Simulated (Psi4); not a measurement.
# SnHClF (SMILES [F][SnH][Cl]) at U-revM06-L/def2-QZVPP (density fitting, core potential), part 2 of 2

Psi4 1.11. Earlier steps stand in the parts before.

### Step 3. The quartet at the same level

File clfhsn.json:

```json
{
 "schema_name": "qcschema_input",
 "schema_version": 1,
 "molecule": {
  "schema_name": "qcschema_molecule",
  "schema_version": 2,
  "symbols": ["F", "Sn", "Cl", "H"],
  "geometry": [-2.86255713, 0.49321852, 1.6262983, -0.47337639, -0.39438584, -0.96357135, 2.6040426, -2.68794644, 1.1971415, 0.83677073, 2.47535225, -1.89785195],
  "molecular_charge": 0,
  "molecular_multiplicity": 4
 },
 "driver": "energy",
 "model": {
  "method": "revm06-l",
  "basis": "def2-QZVPP"
 },
 "keywords": {
  "reference": "uks",
  "scf_type": "df"
 }
}
```

Started as:

```sh
psi4 --qcschema clfhsn.json -n 1 --memory 1600MB
```

stdout:

```text
Psi4 1.11 release

   => Loading Basis Set <=

    Name: DEF2-QZVPP
    Role: ORBITAL
    Keyword: BASIS

    !!!  WARNING: ECP capability is in beta. Please check occupations closely.  !!!

         ---------------------------------------------------------
                                   SCF
                              UKS Reference
                        1 Threads,   1525 MiB Core
         ---------------------------------------------------------

  ==> Geometry <==

    Molecular point group: c1
    Full point group: C1

    Geometry (in Bohr), charge = 0, multiplicity = 4:

       Center              X                  Y                   Z               Mass
    ------------   -----------------  -----------------  -----------------  -----------------
         F           -2.752541781111     1.233263455960     1.881833454912    18.998403162730
         SN          -0.363361041111     0.345659095960    -0.708036195088   119.902201630000
         CL           2.714057948889    -1.947901504040     1.452676654912    34.968852682000
         H            0.946786078889     3.215397185960    -1.642316795088     1.007825032230

  Running in c1 symmetry.

  Rotational constants: A =      0.31255  B =      0.09644  C =      0.07524 [cm^-1]
  Rotational constants: A =   9369.99638  B =   2891.20271  C =   2255.52980 [MHz]
  Nuclear repulsion =  174.577244549676152

  Charge       = 0
  Multiplicity = 4
  Electrons    = 49
  Nalpha       = 26
  Nbeta        = 23

  ==> Algorithm <==

  SCF Algorithm Type is DF.
  DIIS enabled.
  MOM disabled.
  Fractional occupation disabled.
  Guess Type is SAD.
  Energy threshold   = 1.00e-06
  Density threshold  = 1.00e-06
  Integral threshold = 1.00e-12

  ==> Primary Basis <==

  Basis Set: DEF2-QZVPP
    Blend: DEF2-QZVPP
    Number of shells: 71
    Number of basis functions: 239
    Number of Cartesian functions: 297
    Spherical Harmonics?: true
    Max angular momentum: 4

  Core potential: DEF2-QZVPP
    Number of shells: 4
    Number of ECP primitives: 18
    Number of ECP core electrons: 28
    Max angular momentum: 3

  ==> DFT Potential <==

   => LibXC <=

    Version 7.1.2

   => Composite Functional: REVM06-L <=

    Deriv               =              1
    GGA                 =           TRUE
    Meta                =           TRUE

    Exchange Hybrid     =          FALSE
    MP2 Hybrid          =          FALSE

   => Exchange Functionals <=

    1.0000   XC_MGGA_X_REVM06_L

   => Correlation Functionals <=

    1.0000   XC_MGGA_C_REVM06_L

   => LibXC Density Thresholds  <==

    XC_MGGA_C_REVM06_L:  1.00E-12
    XC_MGGA_X_REVM06_L:  1.00E-15

   => Molecular Quadrature <=

    Radial Scheme          =       TREUTLER
    Pruning Scheme         =           NONE
    Nuclear Scheme         =       TREUTLER

    Blocking Scheme        =         OCTREE
    BS radius alpha        =              1
    Pruning alpha          =              1
    Radial Points          =             75
    Spherical Points       =            302
    Total Points           =          87706
    Total Blocks           =            711
    Max Points             =            256
    Max Functions          =            222
    Weights Tolerance      =       1.00E-15

   => Loading Basis Set <=

    Name: (DEF2-QZVPP AUX)
    Role: JKFIT
    Keyword: DF_BASIS_SCF

  ==> Integral Setup <==

  DFHelper Memory: AOs need 0.193 GiB; user supplied 0.193 GiB.
  SCF_SUBTYPE=INCORE selected. In-core MEM_DF algorithm will be used.
  Using in-core AOs.

  ==> MemDFJK: Density-Fitted J/K Matrices <==

    J tasked:                   Yes
    K tasked:                    No
    wK tasked:                   No
    Memory [MiB]:               197
    Algorithm:                 Core
    Schwarz Cutoff:           1E-12
    Mask sparsity (%):       5.6126
    Fitting Condition:        1E-10

   => Auxiliary Basis Set <=

  Basis Set: (DEF2-QZVPP AUX)
    Blend: DEF2-UNIVERSAL-JKFIT
    Number of shells: 115
    Number of basis functions: 441
    Number of Cartesian functions: 577
    Spherical Harmonics?: true
    Max angular momentum: 5

  Cached 50.1% of DFT collocation blocks in 0.530 [GiB].

  Minimum eigenvalue in the overlap matrix is 4.0602706956E-04.
  Reciprocal condition number of the overlap matrix is 6.7414688804E-05.
    Using symmetric orthogonalization.

  ==> Pre-Iterations <==

  SCF Guess: Superposition of Atomic Densities via on-the-fly atomic UHF (no occupation information).

   -------------------------
    Irrep   Nso     Nmo
   -------------------------
     A        239     239
   -------------------------
    Total     239     239
   -------------------------

  ==> Iterations <==

                           Total Energy        Delta E     RMS |[F,P]|

   @DF-UKS iter SAD:  -773.50011022454305   -7.73500e+02   0.00000e+00
   @DF-UKS iter   1:  -774.00658871509518   -5.06478e-01   4.83831e-03 ADIIS/DIIS
   @DF-UKS iter   2:  -766.26925553420347    7.73733e+00   1.60162e-02 ADIIS/DIIS
   @DF-UKS iter   3:  -774.14922481969086   -7.87997e+00   4.13062e-03 ADIIS/DIIS
   @DF-UKS iter   4:  -773.96444880123522    1.84776e-01   5.21031e-03 ADIIS/DIIS
   @DF-UKS iter   5:  -774.59041922561482   -6.25970e-01   1.32942e-03 ADIIS/DIIS
   @DF-UKS iter   6:  -774.51141601028201    7.90032e-02   2.11082e-03 ADIIS/DIIS
   @DF-UKS iter   7:  -774.66226221620116   -1.50846e-01   2.89981e-04 ADIIS/DIIS
   @DF-UKS iter   8:  -774.66314857674809   -8.86361e-04   2.54907e-04 ADIIS/DIIS
   @DF-UKS iter   9:  -774.66579419896823   -2.64562e-03   7.83253e-05 DIIS
[... 52 lines of further cycles ...]
   @DF-UKS iter  62:  -774.66563688067788    2.99517e-05   2.24058e-05 DIIS
   @DF-UKS iter  63:  -774.66564374863799   -6.86796e-06   1.25214e-05 DIIS
   @DF-UKS iter  64:  -774.66564744788752   -3.69925e-06   9.54309e-06 DIIS
   @DF-UKS iter  65:  -774.66564569633908    1.75155e-06   1.01345e-05 DIIS
   @DF-UKS iter  66:  -774.66563846074462    7.23559e-06   6.85010e-06 DIIS
   @DF-UKS iter  67:  -774.66563224197694    6.21877e-06   5.49448e-06 DIIS
   @DF-UKS iter  68:  -774.66563169381550    5.48161e-07   2.43759e-06 DIIS
   @DF-UKS iter  69:  -774.66563215285987   -4.59044e-07   3.70987e-06 DIIS
   @DF-UKS iter  70:  -774.66563229608164   -1.43222e-07   2.31685e-06 DIIS
   @DF-UKS iter  71:  -774.66563240009168   -1.04010e-07   5.85445e-07 DIIS
  Energy and wave function converged.

  ==> Post-Iterations <==

   Electrons on quadrature grid:
      Nalpha   =   25.9999938374 ; deviation = -6.163e-06
      Nbeta    =   22.9999930438 ; deviation = -6.956e-06
      Ntotal   =   48.9999868812 ; deviation = -1.312e-05

   @Spin Contamination Metric:   9.153319909E-03
   @S^2 Expected:                3.750000000E+00
   @S^2 Observed:                3.759153320E+00
   @S   Expected:                1.500000000E+00
   @S   Observed:                1.500000000E+00

    Orbital Energies [Eh]
    ---------------------

    Alpha Occupied:

       1A   -101.445255     2A    -24.585453     3A     -9.538176
       4A     -7.215484     5A     -7.206233     6A     -7.202356
       7A     -5.160876     8A     -3.475246     9A     -3.471288
      10A     -3.467562    11A     -1.172338    12A     -1.017543
      13A     -1.009994    14A     -1.005044    15A     -1.003797
      16A     -0.996298    17A     -0.871517    18A     -0.525165
      19A     -0.424138    20A     -0.413477    21A     -0.384815
      22A     -0.382196    23A     -0.372732    24A     -0.363519
      25A     -0.249040    26A     -0.068370

    Alpha Virtual:

      27A     -0.044135    28A      0.006891    29A      0.074123
      30A      0.098720    31A      0.106139    32A      0.122002
      33A      0.134188    34A      0.147997    35A      0.172449
      36A      0.178306    37A      0.220650    38A      0.234830
      39A      0.253035    40A      0.275845    41A      0.283842
      42A      0.291658    43A      0.343075    44A      0.354304
      45A      0.370503    46A      0.387804    47A      0.425423
      48A      0.444844    49A      0.452457    50A      0.473121
      51A      0.490973    52A      0.525950    53A      0.557113
      54A      0.567799    55A      0.581238    56A      0.604866
      57A      0.610429    58A      0.618048    59A      0.626551
      60A      0.668156    61A      0.673531    62A      0.697391
      63A      0.712096    64A      0.778991    65A      0.805656
      66A      0.847093    67A      0.899299    68A      0.963281
      69A      1.088921    70A      1.152666    71A      1.165722
      72A      1.171011    73A      1.185228    74A      1.203617
      75A      1.217380    76A      1.223055    77A      1.238652
      78A      1.246312    79A      1.254859    80A      1.270091
      81A      1.288045    82A      1.310243    83A      1.323107
      84A      1.330672    85A      1.342127    86A      1.378108
      87A      1.411996    88A      1.428734    89A      1.428893
      90A      1.446786    91A      1.492781    92A      1.527754
      93A      1.569226    94A      1.602233    95A      1.627695
      96A      1.656035    97A      1.667382    98A      1.693791
      99A      1.728321   100A      1.760103   101A      1.799210
     102A      1.806519   103A      1.820150   104A      1.854424
     105A      1.858248   106A      1.872470   107A      1.891063
     108A      1.906008   109A      1.960355   110A      2.089075
     111A      2.137239   112A      2.160573   113A      2.229640
     114A      2.268983   115A      2.286413   116A      2.373370
     117A      2.399058   118A      2.450215   119A      2.456618
     120A      2.507816   121A      2.555286   122A      2.589930
     123A      2.709114   124A      2.783050   125A      2.831794
     126A      2.900339   127A      2.934456   128A      2.944954
     129A      3.002597   130A      3.222593   131A      3.283405
     132A      3.326400   133A      3.387965   134A      3.411747
     135A      3.423529   136A      3.552214   137A      3.575918
     138A      3.615102   139A      3.772465   140A      3.815548
     141A      3.821625   142A      3.829331   143A      3.840175
     144A      3.854247   145A      3.888786   146A      3.901571
     147A      3.978857   148A      4.009046   149A      4.078052
     150A      4.099595   151A      4.129705   152A      4.139681
     153A      4.192401   154A      4.234632   155A      4.254170
     156A      4.319499   157A      4.403268   158A      4.431406
     159A      4.445481   160A      4.507384   161A      4.551152
     162A      4.589512   163A      4.696044   164A      4.713797
     165A      4.820385   166A      4.896005   167A      5.235767
     168A      5.257294   169A      5.329408   170A      5.652652
     171A      5.676455   172A      5.803004   173A      5.965739
     174A      6.514838   175A      6.553331   176A      6.664678
     177A      6.681248   178A      6.730004   179A      6.768035
     180A      6.894374   181A      6.916784   182A      6.950436
     183A      7.365899   184A      8.428260   185A      8.458079
     186A      8.698118   187A      8.891616   188A      8.995216
     189A      9.033052   190A      9.403903   191A      9.435125
     192A      9.461308   193A      9.525850   194A      9.581770
     195A      9.660899   196A      9.691511   197A      9.749463
     198A      9.883340   199A     10.096172   200A     10.800995
     201A     10.812896   202A     10.914228   203A     10.916960
     204A     11.051751   205A     12.010282   206A     12.017526
     207A     12.029231   208A     12.032005   209A     12.040060
     210A     12.047783   211A     12.054304   212A     12.059333
     213A     12.062158   214A     12.590882   215A     15.201066
     216A     15.203496   217A     15.240955   218A     15.246120
     219A     15.351711   220A     15.384243   221A     15.396506
     222A     15.703643   223A     16.368200   224A     16.393678
     225A     16.638044   226A     16.650852   227A     16.938382
     228A     29.275993   229A     35.006210   230A     35.072499
     231A     35.123355   232A     41.945962   233A     41.955996
     234A     42.012518   235A     54.928125   236A     72.941625
     237A     99.358413   238A    286.137022   239A    526.983569

    Beta Occupied:

       1A   -101.440029     2A    -24.572114     3A     -9.534088
       4A     -7.203711     5A     -7.199744     6A     -7.197374
       7A     -5.157694     8A     -3.472855     9A     -3.467755
      10A     -3.463758    11A     -1.140727    12A     -1.009168
      13A     -1.002389    14A     -0.996113    15A     -0.993659
      16A     -0.985153    17A     -0.836466    18A     -0.477366
      19A     -0.385005    20A     -0.371819    21A     -0.361374
      22A     -0.348364    23A     -0.338689

    Beta Virtual:

      24A     -0.320346    25A     -0.172563    26A     -0.019261
      27A     -0.007317    28A      0.036972    29A      0.079809
      30A      0.121848    31A      0.129257    32A      0.138084
      33A      0.147880    34A      0.164254    35A      0.172727
      36A      0.180441    37A      0.222446    38A      0.238533
      39A      0.266252    40A      0.274601    41A      0.311099
      42A      0.315385    43A      0.339500    44A      0.357062
      45A      0.379536    46A      0.397726    47A      0.418854
      48A      0.443258    49A      0.452324    50A      0.478759
      51A      0.491481    52A      0.523200    53A      0.554911
      54A      0.579379    55A      0.595245    56A      0.607026
      57A      0.611298    58A      0.625832    59A      0.642162
      60A      0.664130    61A      0.679287    62A      0.708856
      63A      0.721890    64A      0.795115    65A      0.831717
      66A      0.857630    67A      0.906901    68A      0.976834
      69A      1.105185    70A      1.165745    71A      1.171585
      72A      1.176690    73A      1.206614    74A      1.222450
      75A      1.230524    76A      1.237814    77A      1.247160
      78A      1.257074    79A      1.269414    80A      1.287853
      81A      1.309423    82A      1.324895    83A      1.360196
      84A      1.361557    85A      1.371910    86A      1.389370
      87A      1.432630    88A      1.436533    89A      1.459044
      90A      1.462390    91A      1.515942    92A      1.537194
      93A      1.580655    94A      1.637587    95A      1.666635
      96A      1.681017    97A      1.691129    98A      1.706146
      99A      1.762368   100A      1.770737   101A      1.807555
     102A      1.827902   103A      1.854888   104A      1.879169
     105A      1.890594   106A      1.903857   107A      1.912953
     108A      1.919081   109A      2.000926   110A      2.105945
     111A      2.154592   112A      2.171301   113A      2.267331
     114A      2.307352   115A      2.325689   116A      2.409266
     117A      2.439376   118A      2.521667   119A      2.609742
     120A      2.611238   121A      2.652365   122A      2.682624
     123A      2.761066   124A      2.833765   125A      2.911644
     126A      2.965826   127A      3.018522   128A      3.055181
     129A      3.090186   130A      3.261768   131A      3.367722
     132A      3.427640   133A      3.452215   134A      3.475567
     135A      3.501611   136A      3.598711   137A      3.631625
     138A      3.666192   139A      3.830700   140A      3.899693
     141A      3.904483   142A      3.909307   143A      3.916490
     144A      3.939613   145A      3.957349   146A      3.977295
     147A      4.044013   148A      4.078464   149A      4.133273
     150A      4.138966   151A      4.192963   152A      4.200726
     153A      4.248839   154A      4.290071   155A      4.311953
     156A      4.374555   157A      4.445487   158A      4.459042
     159A      4.477758   160A      4.542890   161A      4.590160
     162A      4.640951   163A      4.749406   164A      4.764846
     165A      4.874015   166A      4.957359   167A      5.276454
     168A      5.299877   169A      5.375009   170A      5.702897
     171A      5.727747   172A      5.883006   173A      6.551128
     174A      6.586671   175A      6.650723   176A      7.178058
     177A      7.192317   178A      7.202141   179A      7.219544
     180A      7.242508   181A      7.303766   182A      7.323621
     183A      7.462970   184A      8.719439   185A      9.157466
     186A      9.183940   187A      9.473015   188A      9.495654
     189A      9.542160   190A      9.602051   191A      9.661743
     192A      9.713628   193A      9.735674   194A      9.770972
     195A      9.815889   196A      9.971180   197A     10.145973
     198A     10.179168   199A     10.694421   200A     10.832632
     201A     10.850428   202A     10.941867   203A     10.953961
     204A     11.084223   205A     12.081385   206A     12.089226
     207A     12.101930   208A     12.103641   209A     12.107195
     210A     12.114476   211A     12.120682   212A     12.131556
     213A     12.139669   214A     12.612607   215A     15.271087
     216A     15.273845   217A     15.318592   218A     15.324408
     219A     15.437437   220A     15.473888   221A     15.484959
     222A     15.771106   223A     16.432915   224A     16.458534
     225A     16.723066   226A     16.739355   227A     17.030988
     228A     29.306332   229A     35.013821   230A     35.074631
     231A     35.127751   232A     41.963739   233A     41.965857
     234A     42.024299   235A     54.980649   236A     72.939385
     237A     99.381302   238A    286.158711   239A    526.989807

    Final Occupation by Irrep:
              A
    DOCC [    23 ]
    SOCC [     3 ]
    NA   [    26 ]
    NB   [    23 ]

  @DF-UKS Final Energy:  -774.66563240009168

   => Energetics <=

    Nuclear Repulsion Energy =            174.5772445496761520
    One-Electron Energy =               -1499.3816168704763641
    Two-Electron Energy =                 607.1793713763138385
    DFT Exchange-Correlation Energy =     -57.0406314556053502
    Empirical Dispersion Energy =           0.0000000000000000
    VV10 Nonlocal Energy =                  0.0000000000000000
    Total Energy =                       -774.6656324000916811

  UHF NO Occupations:
  HONO-2 :   24  A 1.0000000
  HONO-1 :   25  A 1.0000000
  HONO-0 :   26  A 1.0000000
  LUNO+0 :   27  A 0.0020168
  LUNO+1 :   28  A 0.0007614
  LUNO+2 :   29  A 0.0004459
  LUNO+3 :   30  A 0.0003837

Computation Completed

Properties will be evaluated at   0.000000,   0.000000,   0.000000 [a0]

Properties computed using the SCF density matrix

 Multipole Moments:

 ------------------------------------------------------------------------------------
     Multipole            Electronic (a.u.)      Nuclear  (a.u.)        Total (a.u.)
 ------------------------------------------------------------------------------------

 L = 1.  Multiply by 2.5417464519 to convert [e a0] to [Debye]
 Dipole X            :        -13.9303460           14.3189523            0.3886063
 Dipole Y            :         10.9999860          -11.1950572           -0.1950711
 Dipole Z            :        -24.5976339           24.4128911           -0.1847427
 Magnitude           :                                                    0.4724378

 ------------------------------------------------------------------------------------

	total time  =        172 seconds =       2.87 minutes

    Psi4 run time: 0:02:51.82
```

The result, in JSON:

```text
{
 "driver": "energy",
 "model": {
  "method": "revm06-l",
  "basis": "def2-QZVPP"
 },
 "success": true,
 "return_result": -774.6656324000917,
 "properties": {
  "calcinfo_nbasis": 239,
  "calcinfo_nmo": 239,
  "calcinfo_nalpha": 26,
  "calcinfo_nbeta": 23,
  "calcinfo_natom": 4,
  "nuclear_repulsion_energy": 174.57724454967615,
  "return_energy": -774.6656324000917,
  "scf_one_electron_energy": -1499.3816168704764,
  "scf_two_electron_energy": 607.1793713763138,
  "scf_xc_energy": -57.04063145560535,
  "scf_dipole_moment": [0.3886062713841998, -0.19507114040457552, -0.18474271357239402],
  "scf_total_energy": -774.6656324000917,
  "scf_iterations": 71
 }
}
```

Run time: 2.9 min. Hardware: 1 thread of Intel Xeon 6975P-C (Granite Rapids), shared host; peak memory 0.98 GiB.

### Step 4. Results

What follows sums up all 2 parts.

At U-revM06-L/def2-QZVPP (density fitting, core potential):

| quantity | value |
| --- | --- |
| doublet: total energy | -774.93550 Eh |
| doublet: dipole moment | 2.89 D |
| doublet: HOMO energy (highest over α and β) | -6.45 eV |
| doublet: LUMO energy (lowest over α and β) | -4.89 eV |
| doublet: ⟨S²⟩ | 0.754 |
| quartet: total energy | -774.66563 Eh |
| quartet: dipole moment | 1.20 D |
| quartet: HOMO energy (highest over α and β) | -1.86 eV |
| quartet: ⟨S²⟩ | 3.759 |
| vertical energy of the quartet above the doublet | 7.343 eV |

What this shows: At this shape the quartet lies 7.34 eV (169 kcal/mol) above the doublet.
